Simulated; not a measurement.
**Se²⁺ in [Ar] 3d9 4s2 4p2 5s1: an all-electron calculation**

What are the levels of the selenium ion Se2+, how large are its shells, and how does its energy divide?

Method: scalar-relativistic Kohn-Sham, B86b exchange with PBE correlation, spin-polarised, spherical densities, point nucleus; open shells are filled with parallel spins first. Code: a radial shooting solver on a logarithmic mesh, Libxc functionals.

## (1) Starting point

| Item | Value |
| --- | --- |
| element | selenium (Z = 34) |
| charge | +2 |
| electrons | 32 |
| configuration | [Ar] 3d9 4s2 4p2 5s1 |

The outer shells:

Se²⁺
```
[Ar] core
3d [↑↓][↑↓][↑↓][↑↓][↑ ]
4s [↑↓]
4p [↑ ][↑ ][  ]
5s [↑ ]
```

In the logs a row gives level, spin channel, occupation and eigenvalue; Etot, Ekin, Encl (electron-nucleus), Eh (Hartree) and Exc are energies, all in hartree; err is the last residual, it the number of iterations.

## (2) The calculation

Input:

```text
Z 34
configuration [Ar] 3d9 4s2 4p2 5s1 4d0 5p0 6s0 4f0
relativity scalar-relativistic
functional b86_mgc,pbe
spin polarised
nucleus point
c 137.035999084
```

The run is started by

```
python run_ks.py task.json out
```

This one command runs every case of the session in turn.

Output:

```text
1s      1   1.0000        -461.27485553
2s      1   1.0000         -60.76770430
2p      1   3.0000         -53.64633072
3s      1   1.0000          -9.41470653
3p      1   3.0000          -7.18055004
3d      1   5.0000          -3.49735602
4s      1   1.0000          -1.71013895
4p      1   2.0000          -1.21212365
5s      1   1.0000          -0.53093412
4d      1   0.0000          -0.56017055
5p      1   0.0000          -0.40577147
6s      1   0.0000          -0.23476840
4f      1   0.0000          -0.21293192
1s      2   1.0000        -461.26794268
2s      2   1.0000         -60.72768184
2p      2   3.0000         -53.61300960
3s      2   1.0000          -9.34833282
3p      2   3.0000          -7.11353644
3d      2   4.0000          -3.42597419
4s      2   1.0000          -1.60803536
4p      2   0.0000          -1.11073136
5s      2   0.0000          -0.45856326
4d      2   0.0000          -0.47347990
5p      2   0.0000          -0.33272320
6s      2   0.0000          -0.19370663
4f      2   0.0000          -0.15097300
Etot -2426.666088589802
Ekin 2476.4859717828695
Encl -5804.056295340883
Eh 987.6675455021175
Exc -86.76331053390638
err 3.4658055469760985e-09
it 15
```

Wall time 0.21 s (1 thread of Arm Neoverse V2, shared host); peak memory 0.23 GiB.

Residual by iteration: 6.0e+00, 3.0e+00, 4.2e-01, 2.5e-01, 9.9e-02, 2.2e-03, 1.6e-03, 2.8e-04, 1.1e-05, 7.6e-06, 5.8e-06, 4.3e-07, 1.3e-08, 3.5e-09, 3.5e-09.

## (3) Shells

Radial moments (bohr):

```csv
level,occupation,energy (eV),<r>,outermost maximum (interpolated),90 % within,nodes
1s up,1,-12551.9,0.04408,0.0288,0.0788,0
1s down,1,-12551.7,0.04408,0.0288,0.0788,0
2s up,1,-1653.6,0.1959,0.164,0.303,1
2s down,1,-1652.5,0.1959,0.164,0.303,1
2p up,3,-1459.8,0.1711,0.132,0.279,0
2p down,3,-1458.9,0.1711,0.132,0.279,0
3s up,1,-256.19,0.5689,0.500,0.846,2
3s down,1,-254.38,0.5693,0.500,0.847,2
3p up,3,-195.39,0.5818,0.497,0.888,1
3p down,3,-193.57,0.5822,0.498,0.888,1
3d up,5,-95.168,0.6059,0.446,0.995,0
3d down,4,-93.226,0.6059,0.447,0.994,0
4s up,1,-46.535,1.590,1.41,2.32,3
4s down,1,-43.757,1.592,1.40,2.33,3
4p up,2,-32.984,1.817,1.58,2.69,2
4p down,0,-30.225,1.832,1.58,2.72,2
4d up,0,-15.243,2.651,2.19,4.05,1
5s up,1,-14.447,3.773,3.53,5.36,4
4d down,0,-12.884,2.719,2.26,4.14,1
5p up,0,-11.042,4.388,4.09,6.26,3
4f up,0,-5.794,5.256,4.53,7.86,0
```

The radial density on a logarithmic grid:

```csv
r (bohr),4πr²ρ (e/bohr)
0.00170,1.064
0.00260,2.277
0.00400,4.778
0.00611,9.411
0.00941,17.37
0.0144,28.23
0.0221,38.83
0.0341,41.78
0.0521,36.06
0.0803,36.72
0.123,48.61
0.189,41.44
0.289,25.97
0.445,32.22
0.680,21.51
1.05,6.472
1.60,3.318
2.46,1.076
3.77,0.4233
5.80,0.07430
```

Electron localisation function: r (bohr), ELF and a bar.

```
  0.00147  1.00 ##############################
  0.00227  1.00 ##############################
  0.00346  1.00 ##############################
  0.00533  1.00 ##############################
  0.00815  1.00 ##############################
   0.0125  1.00 ##############################
   0.0192  0.99 ##############################
   0.0295  0.95 #############################
   0.0451  0.64 ###################
   0.0695  0.29 #########
    0.106  0.62 ###################
    0.164  0.78 #######################
    0.250  0.30 #########
    0.385  0.53 ################
    0.589  0.77 #######################
    0.907  0.35 ##########
     1.39  0.41 ############
     2.13  0.48 ##############
     3.26  0.27 ########
     5.02  0.97 #############################
     7.67  1.00 ##############################
```

Slater integrals of the outer shells (eV):

```csv
integral,shells,value
F0,"5s, 5s",6.473
F0,"5s, 4p",7.931
G1,"5s, 4p",0.773
F0,"5s, 4s",8.086
G0,"5s, 4s",0.482
F0,"5s, 3d",8.782
G2,"5s, 3d",0.287
F0,"5s, 4d",7.345
G2,"5s, 4d",2.101
F0,"4p, 4p",13.489
```

X-ray form factor f at sin θ/λ (1/Å): 0.05: 31.37, 0.15: 28.08, 0.25: 24.64, 0.4: 20.01, 0.6: 15.12, 1: 8.86, 1.5: 6.07.

## (4) Summary of results

| quantity | value |
| --- | --- |
| total energy | -2426.66609 hartree |
| exchange-correlation share of it | 3.58 % |
| −T/E | 1.0205 |
| highest occupied level | 5s up, -14.447 eV |
| most extended occupied level | 5s up, <r> = 3.77 bohr |
| radius at density 0.001 e/bohr³ | 4.53 bohr |
| maxima of the radial density | 3 |

**Reading.** The radial density shows 3 maxima for 5 occupied principal shells; where shells overlap, one shows as a shoulder or not at all. Relativity lifts −T/E to 1.021. This is not the tabulated ground configuration, so its levels and sizes aren't those of the ground state, and no measured value stands beside it.
